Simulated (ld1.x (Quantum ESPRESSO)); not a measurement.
# Pseudopotential generation for protactinium: PAW, PBE, part 2 of 2

Task: generate the file, and judge it by its errors in other configurations, its logarithmic derivatives, its ghosts and its cutoff.

ld1.x (Quantum ESPRESSO) 7.5; PBE, scalar-relativistic. Step numbers count through all parts.

## 3. Configuration tests

Input file Pa.test.in:

```
 &input
   title='Pa', zed=91., rel=1, dft='PBE', iswitch=2,
   config='[Rn] 5f2 6d1 7s2 7p0'
 /
 &test
   file_pseudo='Pa.UPF', nconf=8,
   configts(1)='5d10 5f2 6s2 6p6 6d1 7s2 7p0',
   configts(2)='5d10 5f2 6s2 6p6 6d1 7s1 7p0',
   configts(3)='5d10 5f2 6s2 6p6 6d1 7s0 7p0',
   configts(4)='5d10 5f2 6s2 6p6 6d0 7s0 7p0',
   configts(5)='5d10 5f1 6s2 6p6 6d2 7s1 7p0',
   configts(6)='5d10 5f2 6s2 6p5 6d1 7s2 7p0',
   configts(7)='5d10 5f2 6s2 6p6 6d1.5 7s1.5 7p0',
   configts(8)='5d10 5f2 6s2 6p6 6d1 7s1 7p1'
 /
```

Command:

```sh
ld1.x < Pa.test.in > Pa.test.out
```

Pa.test.out, the pseudopotential blocks:

```text
     ---------------------- Testing the pseudopotential ----------------------

     Pa
     scalar relativistic calculation

     atomic number is 91.00   valence charge is 23.00
     dft =SLA  PW   PBX  PBC   lsd =0 sic =0 latt =0  beta=0.20 tr2=1.0E-14
     mesh =1291 r(mesh) = 100.90107 xmin = -7.00 dx = 0.01250

     n l     nl             e AE (Ry)        e PS (Ry)    De AE-PS (Ry)
     3 2     5D   1(10.00)       -6.84335       -6.84316       -0.00019
     4 3     5F   1( 2.00)       -0.17264       -0.17255       -0.00010
     1 0     6S   1( 2.00)       -3.35697       -3.35688       -0.00009
     2 1     6P   1( 6.00)       -1.64627       -1.64621       -0.00006
     4 2     6D   1( 1.00)       -0.17386       -0.17382       -0.00004
     2 0     7S   1( 2.00)       -0.30586       -0.30586       -0.00001
     3 1     7P   1( 0.00)       -0.08557       -0.08558        0.00000

     eps = 4.4E-15  iter = 15

     Etot =  -54411.832581 Ry,  -27205.916291 Ha, -740310.696359 eV
     Etotps = -1273.103464 Ry,    -636.551732 Ha,  -17321.455044 eV

     Ekin =     689.181180 Ry,     344.590590 Ha,    9376.787638 eV
     Encl =   -1353.644016 Ry,    -676.822008 Ha,  -18417.265086 eV
     Ehrt =     316.713435 Ry,     158.356718 Ha,    4309.105806 eV
     Ecxc =    -925.354062 Ry,    -462.677031 Ha,  -12590.083403 eV
     (Ecc =     -50.226564 Ry,     -25.113282 Ha,    -683.367218 eV)

     ---------------------- End of pseudopotential test ----------------------

     ---------------------- Testing the pseudopotential ----------------------

     Pa
     [...]
     n l     nl             e AE (Ry)        e PS (Ry)    De AE-PS (Ry)
     3 2     5D   1(10.00)       -7.27982       -7.27188       -0.00794  !
     4 3     5F   1( 2.00)       -0.60702       -0.60297       -0.00405
     1 0     6S   1( 2.00)       -3.79527       -3.79468       -0.00059
     2 1     6P   1( 6.00)       -2.08426       -2.08174       -0.00252
     4 2     6D   1( 1.00)       -0.57425       -0.57375       -0.00050
     2 0     7S   1( 1.00)       -0.67047       -0.67055        0.00008
     3 1     7P   1( 0.00)       -0.38894       -0.38931        0.00037

     eps = 2.9E-15  iter = 24

     Etot =  -54411.348346 Ry,  -27205.674173 Ha, -740304.108003 eV
     Etotps = -1272.618908 Ry,    -636.309454 Ha,  -17314.862321 eV
     dEtot_ae =       0.484235 Ry
     dEtot_ps =       0.484556 Ry,   Delta E=      -0.000321 Ry

     [...]
     ---------------------- End of pseudopotential test ----------------------

     ---------------------- Testing the pseudopotential ----------------------

     Pa
     [...]
     n l     nl             e AE (Ry)        e PS (Ry)    De AE-PS (Ry)
     3 2     5D   1(10.00)       -7.78677       -7.76902       -0.01775  !
     4 3     5F   1( 2.00)       -1.10799       -1.09937       -0.00862  !
     1 0     6S   1( 2.00)       -4.30228       -4.30030       -0.00198
     2 1     6P   1( 6.00)       -2.58686       -2.58165       -0.00522  !
     4 2     6D   1( 1.00)       -1.02887       -1.02788       -0.00100
     2 0     7S   1( 0.00)       -1.07505       -1.07495       -0.00010
     3 1     7P   1( 0.00)       -0.73429       -0.73201       -0.00228

     eps = 2.3E-15  iter = 28

     Etot =  -54410.479229 Ry,  -27205.239614 Ha, -740292.283059 eV
     Etotps = -1271.749373 Ry,    -635.874686 Ha,  -17303.031693 eV
     dEtot_ae =       1.353353 Ry
     dEtot_ps =       1.354091 Ry,   Delta E=      -0.000739 Ry

     [...]
     ---------------------- End of pseudopotential test ----------------------
```

5 tests gave no usable energy difference (5d10 5f2 6s2 6p6 6d0 7s0 7p0; 5d10 5f1 6s2 6p6 6d2 7s1 7p0; 5d10 5f2 6s2 6p5 6d1 7s2 7p0; 5d10 5f2 6s2 6p6 6d1.5 7s1.5 7p0; others); the test run stopped with "negative rho".

The tests as a table, with energies relative to 5d10 5f2 6s2 6p6 6d1 7s2 7p0.

| valence configuration | charge | ΔE all-electron (eV) | error AE − PS (meV) |
| --- | --- | --- | --- |
| 5d10 5f2 6s2 6p6 6d1 7s1 7p0 | +1 | 6.588 | -4.4 |
| 5d10 5f2 6s2 6p6 6d1 7s0 7p0 | +2 | 18.413 | -10 |

## 4. Logarithmic derivatives

Taken from the files of the generation run. The phase is arctan(r·u′/u) with u = r·R, unwrapped, with energies in Ry. A pole is an energy at which the radial function vanishes at the test radius. The pseudo phase is shifted by a multiple of π to meet the all-electron one at the reference energy. Levels narrower than the energy grid can be missing from the poles. Left out: p, d, where the overlap operator is not positive , so their phases aren't trusted. The last column is the largest difference on the grid between −1 and +1 Ry.

| channel | radius (bohr) | reference (Ry) | poles AE | poles PS | window around the reference with phases within 0.05 rad (Ry) | largest difference near zero (rad) |
| --- | --- | --- | --- | --- | --- | --- |
| s | 3.31 | -0.31 | -3.32, 1.76 | -3.32, 1.74 | below 3.6 | 0.001 |
| f | 3.31 | -0.17 | -0.08, 3.28 | -0.08, 3.28 | below 4.8 | 0.001 |

Phases (rad) along the scan:

```
E (Ry)    s AE    s PS    f AE    f PS
 -9.00   1.464   1.464   1.472   1.472
 -8.52   1.461   1.461   1.469   1.469
 -8.04   1.458   1.458   1.466   1.466
 -7.56   1.453   1.453   1.463   1.463
 -7.08   1.449   1.449   1.460   1.460
 -6.60   1.444   1.444   1.456   1.456
 -6.12   1.438   1.438   1.452   1.452
 -5.64   1.431   1.431   1.447   1.447
 -5.16   1.422   1.422   1.442   1.442
 -4.68   1.411   1.411   1.436   1.436
 -4.20   1.397   1.397   1.429   1.429
 -3.72   1.365   1.365   1.421   1.421
 -3.24  -1.685  -1.685   1.411   1.411
 -2.76  -1.763  -1.763   1.399   1.399
 -2.28  -1.799  -1.799   1.384   1.384
 -1.80  -1.845  -1.845   1.364   1.364
 -1.32  -1.922  -1.922   1.334   1.334
 -0.84  -2.084  -2.084   1.278   1.278
 -0.36  -2.627  -2.627   1.011   1.011
  0.12  -3.977  -3.978  -1.765  -1.765
  0.60  -4.455  -4.456  -1.959  -1.959
  1.08  -4.609  -4.610  -2.327  -2.328
  1.56  -4.688  -4.690  -3.634  -3.636
  2.04  -4.742  -4.746  -4.378  -4.378
  2.52  -4.789  -4.796  -4.579  -4.579
  3.00  -4.840  -4.853  -4.673  -4.674
  3.48  -4.910  -4.943  -4.737  -4.738
  3.96  -5.036  -5.158  -4.793  -4.797
  4.44  -5.400  -6.265  -4.861  -4.875
  4.92  -6.772  -7.449  -4.974  -5.049
```

## 5. Plane-wave convergence, by spherical Bessel functions

This step uses the generator's waves and projectors in a separate script. Basis: spherical Bessel functions vanishing at 20 bohr, q² up to the cutoff; potential fixed at the reference.

No cutoffs are read. The overlap operator is not positive in p, d (lowest eigenvalue -25.351), so the test is not defined there. Ghost test: ghost state, bound below the all-electron valence or empty levels of the same l: s at -594.2 eV (p, d not tested).

## 6. Results

The summary covers parts 1 to 2.

| quantity | value |
| --- | --- |
| cutoffs | not determined |
| bound ghosts | s at -594.24 eV |
| largest test error (AE − PS) | -10 meV, for 5d10 5f2 6s2 6p6 6d1 7s0 7p0 (5 tests unsolved) |
| largest phase difference near zero energy, channels read | 0.001 rad |
| lowest eigenvalue of the overlap (Bessel basis) | -25.351 (d) |

A bound ghost (s) makes it unfit for use: electrons can fall into a state that the atom doesn't have. The overlap operator is not positive definite in p, d, so a plane-wave run would break down once the basis is large enough. By total energies transferability is good where solved: the largest error is 10 meV on 18.4 eV, for 5d10 5f2 6s2 6p6 6d1 7s0 7p0. Atomic tests can pass in spite of a ghost, since they solve only for the levels asked. The test run broke off, so later configurations gave nothing; the verdict rests on few tests. No cutoffs are read. Near zero energy the phases of the channels with partial waves that could be evaluated agree within 0.001 rad. These are tests on the free atom; a crystal test is still owed.

The calculation behind this needed 2 s of wall time on one thread of Arm Neoverse V2. The machine was shared with other jobs, which can slow a run.
